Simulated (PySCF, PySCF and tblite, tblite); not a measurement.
# C₆H₁₀F₄: conformers and averaged spectra, part 2 of 4

PySCF and tblite. Atoms count from 0. The steps go on from the part before.

## Step 6: GFN2-xTB relaxation, conformer 9

What the job is given:

```
{"job": {"xc": "GFN2-xTB", "basis": "xTB", "kind": "relax"}, "charge": 0, "multiplicity": 1}
F     -4.080400     0.459600    -0.176700
C     -2.889100     0.158700    -0.736100
C     -1.820400     0.193800     0.368700
C     -0.443300    -0.143100    -0.180900
C      0.611500    -0.087800     0.941000
C      1.990700    -0.582700     0.500500
C      2.660400     0.263900    -0.569200
F      2.739500     1.561100    -0.191300
F      2.002700     0.193200    -1.738000
F      3.916000    -0.175100    -0.785000
H     -2.965500    -0.843600    -1.173200
H     -2.681300     0.880000    -1.513600
H     -1.828200     1.197800     0.827400
H     -2.109700    -0.498400     1.161700
H     -0.190900     0.559100    -0.972400
H     -0.462700    -1.155300    -0.596500
H      0.282900    -0.698900     1.782400
H      0.689800     0.936500     1.307400
H      1.922200    -1.614900     0.158500
H      2.650600    -0.593100     1.392600
```

What it wrote:

```text
step      E/eV     max force
  0   -1004.10320    1.090
  1   -1004.15032    0.423
  2   -1004.16429    0.197
  3   -1004.16983    0.155
  4   -1004.17159    0.089
  5   -1004.17285    0.089
  6   -1004.17376    0.090
  7   -1004.17439    0.067
  8   -1004.17478    0.053
  9   -1004.17510    0.040
 10   -1004.17510    0.040
 11   -1004.17524    0.034
 12   -1004.17548    0.032
 13   -1004.17561    0.034
 14   -1004.17587    0.039
 15   -1004.17615    0.040
 16   -1004.17656    0.045
 17   -1004.17700    0.052
 18   -1004.17754    0.053
 19   -1004.17812    0.057
 20   -1004.17867    0.046
 21   -1004.17903    0.035
 22   -1004.17924    0.035
 23   -1004.17938    0.033
 24   -1004.17949    0.026
 25   -1004.17957    0.017
 26   -1004.17962    0.018
 27   -1004.17965    0.016
 28   -1004.17970    0.016
 29   -1004.17974    0.017
 30   -1004.17978    0.012
 31   -1004.17980    0.011
 32   -1004.17982    0.012
 33   -1004.17984    0.011
 34   -1004.17986    0.011
 35   -1004.17988    0.011
 36   -1004.17990    0.012
 37   -1004.17992    0.014
 38   -1004.17995    0.013
 39   -1004.17999    0.015
 40   -1004.18002    0.013
 41   -1004.18005    0.016
 42   -1004.18007    0.013
 43   -1004.18009    0.009
 44   -1004.18011    0.011
 45   -1004.18013    0.016
 46   -1004.18017    0.018
 47   -1004.18021    0.016
 48   -1004.18024    0.013
 49   -1004.18027    0.015
 50   -1004.18030    0.013
 51   -1004.18034    0.017
 52   -1004.18037    0.015
 53   -1004.18039    0.010
 54   -1004.18041    0.009
 55   -1004.18043    0.009
 56   -1004.18044    0.007
 57   -1004.18045    0.005
 58   -1004.18046    0.006
 59   -1004.18046    0.005
 60   -1004.18047    0.006
 61   -1004.18048    0.006
 62   -1004.18048    0.006
 63   -1004.18049    0.006
 64   -1004.18050    0.007
 65   -1004.18051    0.007
 66   -1004.18051    0.007
 67   -1004.18052    0.007
 68   -1004.18053    0.007
 69   -1004.18053    0.007
 70   -1004.18054    0.007
 71   -1004.18054    0.005
 72   -1004.18055    0.005
 73   -1004.18055    0.007
 74   -1004.18056    0.009
 75   -1004.18057    0.010
 76   -1004.18059    0.010
 77   -1004.18061    0.008
 78   -1004.18063    0.010
 79   -1004.18064    0.009
 80   -1004.18065    0.006
 81   -1004.18066    0.007
 82   -1004.18066    0.005
 83   -1004.18067    0.006
 84   -1004.18067    0.005
 85   -1004.18068    0.005
 86   -1004.18068    0.005
 87   -1004.18069    0.003
```

Relaxing gained 0.077 eV and moved the atoms by 0.07 Å on average (rms).

**GFN2-xTB relaxation, conformer 10**

What the job is given:

```
{"job": {"xc": "GFN2-xTB", "basis": "xTB", "kind": "relax"}, "charge": 0, "multiplicity": 1}
F      2.014900    -0.497000     1.518800
C      2.675200    -0.223100     0.361400
C      1.968000     0.860900    -0.398200
C      0.626400     0.425100    -1.022000
C     -0.441700     0.053200     0.028800
C     -1.791500    -0.227400    -0.650800
C     -2.854600    -0.588200     0.356000
F     -2.521300    -1.700300     1.051500
F     -4.025500    -0.830900    -0.264400
F     -3.062300     0.404900     1.250500
H      3.683400     0.097000     0.647300
H      2.753400    -1.156400    -0.204800
H      1.777600     1.722400     0.269400
H      2.615100     1.205100    -1.216800
H      0.795200    -0.427600    -1.678500
H      0.250000     1.237300    -1.628800
H     -0.550500     0.879300     0.742800
H     -0.131600    -0.838000     0.583600
H     -1.678100    -1.043200    -1.361800
H     -2.107300     0.657400    -1.204500
```

What it wrote:

```text
step      E/eV     max force
  0   -1004.12654    1.135
  1   -1004.16389    0.310
  2   -1004.17465    0.216
  3   -1004.17818    0.122
  4   -1004.17933    0.096
  5   -1004.18011    0.083
  6   -1004.18072    0.072
  7   -1004.18126    0.059
  8   -1004.18170    0.043
  9   -1004.18206    0.041
 10   -1004.18237    0.043
 11   -1004.18265    0.044
 12   -1004.18290    0.036
 13   -1004.18290    0.036
 14   -1004.18302    0.031
 15   -1004.18322    0.027
 16   -1004.18329    0.024
 17   -1004.18351    0.030
 18   -1004.18366    0.029
 19   -1004.18384    0.032
 20   -1004.18400    0.033
 21   -1004.18420    0.029
 22   -1004.18439    0.034
 23   -1004.18460    0.036
 24   -1004.18482    0.037
 25   -1004.18503    0.029
 26   -1004.18518    0.024
 27   -1004.18527    0.021
 28   -1004.18534    0.021
 29   -1004.18540    0.019
 30   -1004.18546    0.021
 31   -1004.18550    0.018
 32   -1004.18553    0.014
 33   -1004.18556    0.012
 34   -1004.18558    0.009
 35   -1004.18559    0.009
 36   -1004.18560    0.008
 37   -1004.18562    0.007
 38   -1004.18563    0.009
 39   -1004.18565    0.009
 40   -1004.18567    0.011
 41   -1004.18569    0.010
 42   -1004.18571    0.011
 43   -1004.18574    0.014
 44   -1004.18578    0.017
 45   -1004.18580    0.015
 46   -1004.18583    0.011
 47   -1004.18585    0.011
 48   -1004.18588    0.010
 49   -1004.18590    0.013
 50   -1004.18592    0.015
 51   -1004.18595    0.015
 52   -1004.18598    0.014
 53   -1004.18601    0.013
 54   -1004.18604    0.015
 55   -1004.18606    0.016
 56   -1004.18609    0.013
 57   -1004.18612    0.012
 58   -1004.18613    0.007
 59   -1004.18615    0.007
 60   -1004.18615    0.007
 61   -1004.18616    0.006
 62   -1004.18617    0.006
 63   -1004.18617    0.006
 64   -1004.18617    0.006
 65   -1004.18618    0.006
 66   -1004.18618    0.005
 67   -1004.18619    0.006
 68   -1004.18619    0.007
 69   -1004.18620    0.008
 70   -1004.18622    0.008
 71   -1004.18623    0.008
 72   -1004.18623    0.005
 73   -1004.18624    0.006
 74   -1004.18625    0.005
 75   -1004.18625    0.006
 76   -1004.18626    0.006
 77   -1004.18626    0.007
 78   -1004.18627    0.007
 79   -1004.18628    0.007
 80   -1004.18629    0.006
 81   -1004.18630    0.008
 82   -1004.18631    0.009
 83   -1004.18632    0.009
 84   -1004.18633    0.008
 85   -1004.18634    0.005
 86   -1004.18634    0.005
 87   -1004.18635    0.004
```

The energy fell by 0.060 eV, and the atoms moved 0.06 Å (root mean square).

## Step 7: Shieldings, conformer 1: PBE0/6-31G*

What the job is given:

```
{"job": {"xc": "PBE0", "basis": "6-31G*", "kind": "nmr", "pop": true}, "charge": 0, "multiplicity": 1}
F      3.338060    -0.829863    -1.161067
C      3.193477    -0.083774    -0.015523
C      1.850504     0.631701    -0.014963
C      0.686030    -0.356434     0.023673
C     -0.659804     0.362331     0.007262
C     -1.820388    -0.632745     0.021143
C     -3.152589     0.085515     0.029653
F     -3.304588     0.874474     1.105161
F     -4.188276    -0.769725     0.039380
F     -3.321426     0.872631    -1.043529
H      3.278683    -0.782831     0.822870
H      4.027061     0.625321     0.001972
H      1.815031     1.290944     0.853570
H      1.779393     1.245498    -0.914695
H      0.761291    -0.968377     0.925435
H      0.757514    -1.020604    -0.839526
H     -0.731788     0.984581    -0.887027
H     -0.735910     1.016562     0.878592
H     -1.782265    -1.263887     0.910945
H     -1.795157    -1.270641    -0.864072
```

What it wrote:

```text
coarse grid: 17064 points
cycle   1  E = -633.2206082722  dE =  1.251e+00  |g| = 1.011e+00  |ddm| = 3.884e+00
cycle   2  E = -633.0708543529  dE =  1.498e-01  |g| = 1.424e+00  |ddm| = 1.542e+00
cycle   3  E = -633.4025141214  dE = -3.317e-01  |g| = 7.196e-02  |ddm| = 9.050e-01
cycle   4  E = -633.4034913319  dE = -9.772e-04  |g| = 3.360e-02  |ddm| = 9.081e-02
cycle   5  E = -633.4037613637  dE = -2.700e-04  |g| = 4.957e-03  |ddm| = 3.378e-02
cycle   6  E = -633.4037664016  dE = -5.038e-06  |g| = 1.549e-03  |ddm| = 5.969e-03
final grid: 167384 points
cycle   7  E = -633.3782770922  dE = -4.670e-05  |g| = 1.178e-02  |ddm| = 2.752e-02
cycle   8  E = -633.3782609732  dE =  1.612e-05  |g| = 1.529e-02  |ddm| = 2.216e-02
cycle   9  E = -633.3783072886  dE = -4.632e-05  |g| = 9.770e-04  |ddm| = 1.186e-02
cycle  10  E = -633.3783074725  dE = -1.840e-07  |g| = 2.406e-04  |ddm| = 9.835e-04
cycle  11  E = -633.3783074833  dE = -1.077e-08  |g| = 5.218e-05  |ddm| = 2.244e-04
cycle  12  E = -633.3783074839  dE = -5.725e-10  |g| = 1.870e-05  |ddm| = 6.316e-05
converged SCF energy = -633.3783074839

GIAO shielding tensors (ppm)
atom      isotropic    diamagn.    paramagn.     s11        s22        s33       span
  0 F      428.950     472.450     -43.500    386.857    437.861    462.131     75.274
  1 C      115.158     238.271    -123.113     82.601    102.433    160.440     77.839
  2 C      162.713     246.121     -83.408    150.382    160.472    177.285     26.903
  3 C      167.438     246.069     -78.631    148.705    169.706    183.902     35.197
  4 C      170.066     247.605     -77.539    156.148    169.318    184.731     28.583
  5 C      159.177     250.090     -90.913    140.884    155.435    181.211     40.327
  6 C       68.270     244.966    -176.696     65.014     66.699     73.095      8.081
  7 F      282.702     474.480    -191.779    200.770    290.298    357.036    156.266
  8 F      274.340     466.583    -192.243    191.464    275.169    356.387    164.923
  9 F      282.760     474.511    -191.752    201.045    291.026    356.208    155.164
 10 H       27.778      27.649       0.129     23.610     28.141     31.584      7.974
 11 H       27.515      26.501       1.014     22.820     27.949     31.777      8.957
 12 H       31.082      30.962       0.121     26.665     31.003     35.578      8.913
 13 H       30.444      30.740      -0.296     26.138     30.314     34.878      8.740
 14 H       31.122      32.633      -1.512     26.184     31.829     35.352      9.169
 15 H       30.389      32.150      -1.761     24.829     32.124     34.215      9.386
 16 H       30.677      32.895      -2.218     24.965     32.644     34.422      9.457
 17 H       30.667      32.944      -2.277     25.126     32.583     34.291      9.165
 18 H       30.447      30.848      -0.401     26.119     31.169     34.052      7.933
 19 H       30.387      30.796      -0.409     26.112     31.091     33.959      7.847
```

Run time: 26 s. Hardware: 1 thread of Arm Neoverse V1, shared host; peak memory 0.76 GiB.

In short: HOMO -8.88 eV, LUMO 2.60 eV; dipole 2.12 D.

## Step 8: Shieldings, conformer 2: PBE0/6-31G*

What the job is given:

```
{"job": {"xc": "PBE0", "basis": "6-31G*", "kind": "nmr", "pop": false}, "charge": 0, "multiplicity": 1}
F     -3.280802     1.100477    -0.509119
C     -3.019665    -0.157579    -0.020004
C     -1.532572    -0.313929     0.264082
C     -0.709531    -0.238852    -1.021783
C      0.781425    -0.483756    -0.799939
C      1.448944     0.631811     0.006634
C      2.941215     0.400551     0.109928
F      3.552823     1.358367     0.826279
F      3.546626     0.378813    -1.087146
F      3.239653    -0.764843     0.706510
H     -3.617795    -0.268111     0.890206
H     -3.362498    -0.865198    -0.781842
H     -1.232938     0.477750     0.951779
H     -1.378204    -1.276490     0.754072
H     -0.857175     0.739057    -1.483290
H     -1.079528    -0.993981    -1.718386
H      1.274137    -0.553289    -1.771977
H      0.923238    -1.435356    -0.283049
H      1.060493     0.674648     1.024773
H      1.297005     1.600589    -0.472750
```

What it wrote:

```text
coarse grid: 17064 points
cycle   1  E = -633.2207115027  dE =  1.253e+00  |g| = 1.011e+00  |ddm| = 3.884e+00
cycle   2  E = -633.0707180419  dE =  1.500e-01  |g| = 1.425e+00  |ddm| = 1.538e+00
cycle   3  E = -633.4026515112  dE = -3.319e-01  |g| = 7.074e-02  |ddm| = 9.029e-01
cycle   4  E = -633.4035744280  dE = -9.229e-04  |g| = 3.429e-02  |ddm| = 8.970e-02
cycle   5  E = -633.4038534985  dE = -2.791e-04  |g| = 5.712e-03  |ddm| = 3.502e-02
cycle   6  E = -633.4038606035  dE = -7.105e-06  |g| = 1.461e-03  |ddm| = 7.005e-03
final grid: 167384 points
cycle   7  E = -633.3770411093  dE = -4.457e-05  |g| = 1.150e-02  |ddm| = 2.590e-02
cycle   8  E = -633.3770242846  dE =  1.682e-05  |g| = 1.519e-02  |ddm| = 2.181e-02
cycle   9  E = -633.3770697577  dE = -4.547e-05  |g| = 9.001e-04  |ddm| = 1.169e-02
cycle  10  E = -633.3770699159  dE = -1.582e-07  |g| = 2.383e-04  |ddm| = 9.328e-04
cycle  11  E = -633.3770699264  dE = -1.051e-08  |g| = 5.312e-05  |ddm| = 2.280e-04
cycle  12  E = -633.3770699270  dE = -6.078e-10  |g| = 1.713e-05  |ddm| = 6.297e-05
converged SCF energy = -633.3770699270

GIAO shielding tensors (ppm)
atom      isotropic    diamagn.    paramagn.     s11        s22        s33       span
  0 F      428.163     472.184     -44.022    385.331    436.498    462.659     77.329
  1 C      114.798     238.476    -123.678     82.464    102.475    159.454     76.990
  2 C      164.952     247.047     -82.094    147.618    168.755    178.485     30.866
  3 C      168.439     244.114     -75.676    154.065    168.909    182.342     28.277
  4 C      171.264     245.518     -74.254    162.445    168.843    182.505     20.061
  5 C      161.108     250.924     -89.815    142.813    159.494    181.018     38.205
  6 C       67.871     245.373    -177.501     63.918     66.462     73.234      9.315
  7 F      273.702     469.199    -195.497    190.733    274.514    355.859    165.126
  8 F      283.329     471.464    -188.134    201.254    291.439    357.296    156.042
  9 F      282.207     474.694    -192.487    200.326    290.061    356.234    155.908
 10 H       27.490      26.972       0.517     22.844     27.880     31.745      8.901
 11 H       27.773      27.606       0.167     23.504     28.138     31.678      8.174
 12 H       30.357      31.761      -1.404     25.297     31.894     33.880      8.584
 13 H       31.364      31.437      -0.073     26.983     31.058     36.052      9.069
 14 H       30.446      31.204      -0.758     25.570     31.371     34.399      8.829
 15 H       30.793      31.291      -0.498     25.406     30.493     36.480     11.074
 16 H       30.397      31.268      -0.871     24.352     31.357     35.482     11.130
 17 H       30.728      31.900      -1.172     25.796     31.702     34.686      8.891
 18 H       30.195      32.312      -2.116     25.045     32.309     33.232      8.186
 19 H       30.645      31.198      -0.553     26.273     31.337     34.324      8.051
```

Wall time 24 s (1 thread of Arm Neoverse V1, shared host); peak memory 0.78 GiB.

Key values: HOMO -8.92 eV, LUMO 2.66 eV; dipole 2.16 D.

## Step 9: Shieldings, conformer 3: PBE0/6-31G*

What the job is given:

```
{"job": {"xc": "PBE0", "basis": "6-31G*", "kind": "nmr", "pop": false}, "charge": 0, "multiplicity": 1}
F     -3.554936    -0.978694    -0.008941
C     -3.022070     0.251819     0.291586
C     -1.567544     0.111017     0.718634
C     -0.701468    -0.406615    -0.429884
C      0.735011    -0.717146    -0.014803
C      1.520322     0.540944     0.361703
C      2.966742     0.208144     0.659376
F      3.672954     1.299633     1.001119
F      3.599360    -0.336973    -0.390491
F      3.097189    -0.659431     1.674437
H     -3.118861     0.861845    -0.612623
H     -3.638563     0.670214     1.093494
H     -1.224696     1.089209     1.056706
H     -1.515792    -0.584856     1.558086
H     -0.696323     0.325872    -1.240168
H     -1.154167    -1.323100    -0.811644
H      1.242670    -1.209628    -0.846803
H      0.732360    -1.406762     0.831601
H      1.109473     1.013668     1.254684
H      1.513191     1.261518    -0.458396
```

What it wrote:

```text
coarse grid: 17064 points
cycle   1  E = -633.2195968883  dE =  1.253e+00  |g| = 1.011e+00  |ddm| = 3.885e+00
cycle   2  E = -633.0691068334  dE =  1.505e-01  |g| = 1.426e+00  |ddm| = 1.547e+00
cycle   3  E = -633.4017416621  dE = -3.326e-01  |g| = 7.184e-02  |ddm| = 9.082e-01
cycle   4  E = -633.4026986470  dE = -9.570e-04  |g| = 3.455e-02  |ddm| = 9.095e-02
cycle   5  E = -633.4029824207  dE = -2.838e-04  |g| = 5.530e-03  |ddm| = 3.508e-02
cycle   6  E = -633.4029890628  dE = -6.642e-06  |g| = 1.478e-03  |ddm| = 6.791e-03
final grid: 167384 points
cycle   7  E = -633.3771722026  dE = -4.805e-05  |g| = 1.152e-02  |ddm| = 2.706e-02
cycle   8  E = -633.3771555427  dE =  1.666e-05  |g| = 1.516e-02  |ddm| = 2.208e-02
cycle   9  E = -633.3772012669  dE = -4.572e-05  |g| = 9.377e-04  |ddm| = 1.180e-02
cycle  10  E = -633.3772014378  dE = -1.708e-07  |g| = 2.384e-04  |ddm| = 9.755e-04
cycle  11  E = -633.3772014481  dE = -1.031e-08  |g| = 5.479e-05  |ddm| = 2.279e-04
cycle  12  E = -633.3772014487  dE = -6.455e-10  |g| = 1.809e-05  |ddm| = 6.547e-05
converged SCF energy = -633.3772014487

GIAO shielding tensors (ppm)
atom      isotropic    diamagn.    paramagn.     s11        s22        s33       span
  0 F      429.633     470.563     -40.930    387.344    438.552    463.002     75.658
  1 C      115.514     239.862    -124.347     82.214    102.828    161.501     79.287
  2 C      164.839     246.639     -81.800    157.124    161.066    176.327     19.203
  3 C      169.362     245.104     -75.742    154.405    172.307    181.374     26.969
  4 C      171.484     246.012     -74.528    162.670    169.106    182.675     20.004
  5 C      160.954     250.886     -89.932    142.442    159.566    180.854     38.412
  6 C       67.936     245.547    -177.611     64.043     66.599     73.166      9.124
  7 F      273.469     468.462    -194.992    190.343    273.851    356.213    165.870
  8 F      283.276     472.993    -189.717    201.308    291.289    357.230    155.922
  9 F      282.490     473.662    -191.172    201.049    290.646    355.775    154.725
 10 H       27.838      28.006      -0.168     23.452     28.434     31.629      8.176
 11 H       27.506      27.020       0.485     22.668     28.152     31.697      9.029
 12 H       30.994      31.688      -0.693     25.812     32.367     34.804      8.991
 13 H       30.726      31.032      -0.306     26.303     30.634     35.240      8.938
 14 H       31.201      32.130      -0.930     26.535     31.137     35.930      9.396
 15 H       30.067      31.204      -1.137     24.150     30.784     35.267     11.116
 16 H       30.380      31.699      -1.320     24.322     31.379     35.437     11.115
 17 H       30.743      32.096      -1.353     25.681     31.685     34.862      9.181
 18 H       30.252      31.894      -1.642     25.245     32.324     33.188      7.943
 19 H       30.725      31.494      -0.769     26.373     31.345     34.458      8.085
```

Wall time 25 s (1 thread of Arm Neoverse V1, shared host); peak memory 0.78 GiB.

In short: HOMO -8.96 eV, LUMO 2.60 eV; dipole 2.09 D.

(Continued in part 3 of 4.)
